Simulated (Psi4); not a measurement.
# wB97M-V/def2-SVPD (core potential) run of WO3 (SMILES [O]=[W](=[O])=[O])

What is the energy change on altering one bond length of WO3 at wB97M-V/def2-SVPD (core potential)? Input form: a Python script.

The calculation is run with Psi4 1.11.

### 1 Starting point

WO3: 4 atoms, total charge 0, spin state singlet. SMILES: `[O]=[W](=[O])=[O]`. The shape is that of a PBE0-D4/def2-TZVP optimisation.

Bond lengths: O1–W2 1.716 Å, W2–O3 1.716 Å, W2–O4 1.716 Å. Angles: O1–W2–O3 107.5°, O1–W2–O4 107.5°, O3–W2–O4 107.5°.

### 2 A single-point energy at wB97M-V/def2-SVPD (core potential)

run.py reads:

```python
import psi4

psi4.set_memory(1600000000)
psi4.set_num_threads(1)
psi4.set_output_file('output.dat', False)

molecule = psi4.geometry("""
0 1
O     -0.44880995     0.50115537     2.93852412
W     -0.69239565    -0.53611530    -0.12321014
O      2.02521949    -2.16052388    -0.81995217
O     -0.77894511     2.08153333    -2.03391223
units au
symmetry c1
""")

psi4.set_options({
    'basis': 'def2-SVPD',
    'puream': True,
    'e_convergence': 1e-09,
    'd_convergence': 1e-08,
    'scf_type': 'pk',
    'dft_radial_points': 99,
    'dft_spherical_points': 590,
})

e_tot, wfn = psi4.energy("wb97m-v", return_wfn=True)
print(f'wb97m-v energy: {e_tot:.10f} Eh')
```

Run with:

```
$ python run.py
```

output.dat:

```text
[...]
    !!!  WARNING: ECP capability is in beta. Please check occupations closely.  !!!
[...]
  Running in c1 symmetry.
[...]
  Nuclear repulsion =  140.368928882041814
[...]
  Multiplicity = 1
[...]
  Nalpha       = 19
  Nbeta        = 19
[...]
    Number of basis functions: 104
[...]
   @RKS iter   1:  -291.43257250381311   -6.67738e-01   1.50735e-02 ADIIS/DIIS
[...]
   @RKS iter  18:  -292.50522627513658   -2.33058e-12   3.38753e-09 DIIS
[...]
    Orbital Energies [Eh]
    ---------------------
    Doubly Occupied:
       1A    -19.374478     2A    -19.374477     3A    -19.374468
       4A     -3.223392     5A     -1.873052     6A     -1.873043
       7A     -1.868834     8A     -1.058945     9A     -1.036834
      10A     -1.036825    11A     -0.552275    12A     -0.552270
      13A     -0.527163    14A     -0.522509    15A     -0.522493
      16A     -0.455803    17A     -0.427705    18A     -0.427703
      19A     -0.419631
[...]
  @RKS Final Energy:  -292.50522627513658
   => Energetics <=
    Nuclear Repulsion Energy =            140.3689288820418142
    One-Electron Energy =                -702.2682014996347561
    Two-Electron Energy =                 292.6941650887624178
    DFT Exchange-Correlation Energy =     -23.4488800619016118
    Empirical Dispersion Energy =           0.0000000000000000
    VV10 Nonlocal Energy =                  0.1487613155955325
    Total Energy =                       -292.5052262751365788
[...]
 Multipole Moments:
 ------------------------------------------------------------------------------------
     Multipole            Electronic (a.u.)      Nuclear  (a.u.)        Total (a.u.)
 ------------------------------------------------------------------------------------
 L = 1.  Multiply by 2.5417464519 to convert [e a0] to [Debye]
 Dipole X            :        -17.3442195           15.4639476           -1.8802719
 Dipole Y            :        -12.2511542           10.9229633           -1.3281909
 Dipole Z            :         -2.7409106            2.4438160           -0.2970947
 Magnitude           :                                                    2.3211589
[...]
```

The script printed:

```text
wb97m-v energy: -292.5052262751 Eh
```

It took 53 s on 1 thread of Intel Xeon 6975P-C (Granite Rapids), shared host; peak memory 0.82 GiB.

### 3 The distorted shape at the same level

run.py reads:

```python
import psi4

psi4.set_memory(1600000000)
psi4.set_num_threads(1)
psi4.set_output_file('run.log', False)

m = psi4.geometry("""
0 1
O
W 1 1.715504
O 2 2.2302 1 107.47679
O 2 1.715576 1 107.47451 3 -115.41534
symmetry c1
no_reorient
no_com
""")

psi4.set_options(dict(puream=True, e_convergence=1e-09, d_convergence=1e-08, scf_type='pk', dft_radial_points=99, dft_spherical_points=590))

E, wfn = psi4.energy("wb97m-v/def2-SVPD", return_wfn=True)
print(f'total energy {E:.8f} hartree = {E * 27.211386:.5f} eV')
for k, v in sorted(psi4.core.scalar_variables().items()):
    print(f'{k:45s} {v:18.10f}')
```

Run with:

```
$ python run.py
```

run.log:

```text
[...]
    !!!  WARNING: ECP capability is in beta. Please check occupations closely.  !!!
[...]
  Running in c1 symmetry.
[...]
  Nuclear repulsion =  129.105400124189600
[...]
  Multiplicity = 1
[...]
  Nalpha       = 19
  Nbeta        = 19
[...]
    Number of basis functions: 104
[...]
   @RKS iter   1:  -291.01618507977048   -4.11420e-01   1.59172e-02 ADIIS/DIIS
[...]
   @RKS iter  23:  -292.38903413958724   -1.05729e-11   9.87383e-09 DIIS
[...]
    Orbital Energies [Eh]
    ---------------------
    Doubly Occupied:
       1A    -19.419244     2A    -19.419229     3A    -19.365927
       4A     -3.257390     5A     -1.908485     6A     -1.902646
       7A     -1.879688     8A     -1.088383     9A     -1.073468
      10A     -0.971315    11A     -0.577705    12A     -0.562712
      13A     -0.541040    14A     -0.522779    15A     -0.519116
      16A     -0.460710    17A     -0.425731    18A     -0.381304
      19A     -0.378166
[...]
  @RKS Final Energy:  -292.38903413958724
   => Energetics <=
    Nuclear Repulsion Energy =            129.1054001241896003
    One-Electron Energy =                -679.3102662307439914
    Two-Electron Energy =                 280.9298069130989006
    DFT Exchange-Correlation Energy =     -23.2636737904197766
    Empirical Dispersion Energy =           0.0000000000000000
    VV10 Nonlocal Energy =                  0.1496988442880218
    Total Energy =                       -292.3890341395872383
[...]
 Multipole Moments:
 ------------------------------------------------------------------------------------
     Multipole            Electronic (a.u.)      Nuclear  (a.u.)        Total (a.u.)
 ------------------------------------------------------------------------------------
 L = 1.  Multiply by 2.5417464519 to convert [e a0] to [Debye]
 Dipole X            :         16.6011355          -15.0251265            1.5760090
 Dipole Y            :         16.4007606          -14.4854498            1.9153108
 Dipole Z            :          5.8346320           -5.3936353            0.4409967
 Magnitude           :                                                    2.5192653
[...]
```

Standard output:

```text
total energy -292.38903414 hartree = -7956.31087 eV
CURRENT ENERGY                                   -292.3890341396
CURRENT REFERENCE ENERGY                         -292.3890341396
DD SOLVATION ENERGY                                 0.0000000000
DFT FUNCTIONAL TOTAL ENERGY                      -292.3890341396
DFT TOTAL ENERGY                                 -292.3890341396
DFT VV10 ENERGY                                     0.1496988443
DFT XC ENERGY                                     -23.2636737904
GRID ELECTRONS ALPHA                               18.9999987448
GRID ELECTRONS BETA                                18.9999987448
GRID ELECTRONS TOTAL                               37.9999974896
NUCLEAR REPULSION ENERGY                          129.1054001242
ONE-ELECTRON ENERGY                              -679.3102662307
PCM POLARIZATION ENERGY                             0.0000000000
PE ENERGY                                           0.0000000000
SCF ITERATION ENERGY                             -292.3890341396
SCF ITERATIONS                                     23.0000000000
SCF TOTAL ENERGY                                 -292.3890341396
TWO-ELECTRON ENERGY                               280.9298069131
XC GRID RADIAL POINTS                              99.0000000000
XC GRID SPHERICAL POINTS                          590.0000000000
XC GRID TOTAL POINTS                           226538.0000000000
```

It took 66 s on 1 thread of Intel Xeon 6975P-C (Granite Rapids), shared host; peak memory 0.8 GiB.

### 4 Results

Level: wB97M-V/def2-SVPD (core potential).

| quantity | value |
| --- | --- |
| first shape: total energy | -292.50523 Eh |
| first shape: dipole moment | 5.90 D |
| first shape: HOMO energy | -11.42 eV |
| first shape: LUMO energy | -3.20 eV |
| first shape: HOMO–LUMO gap | 8.22 eV |
| distorted shape: total energy | -292.38903 Eh |
| distorted shape: dipole moment | 6.40 D |
| distorted shape: HOMO energy | -10.29 eV |
| distorted shape: LUMO energy | -3.70 eV |
| distorted shape: HOMO–LUMO gap | 6.59 eV |
| energy change with the W2–O3 bond stretched from 1.716 to 2.230 Å | 3.162 eV |

With the W2–O3 bond stretched from 1.716 to 2.230 Å the energy rises by 3.16 eV (73 kcal/mol). The first shape isn't relaxed at this level, so the change isn't measured from a minimum.
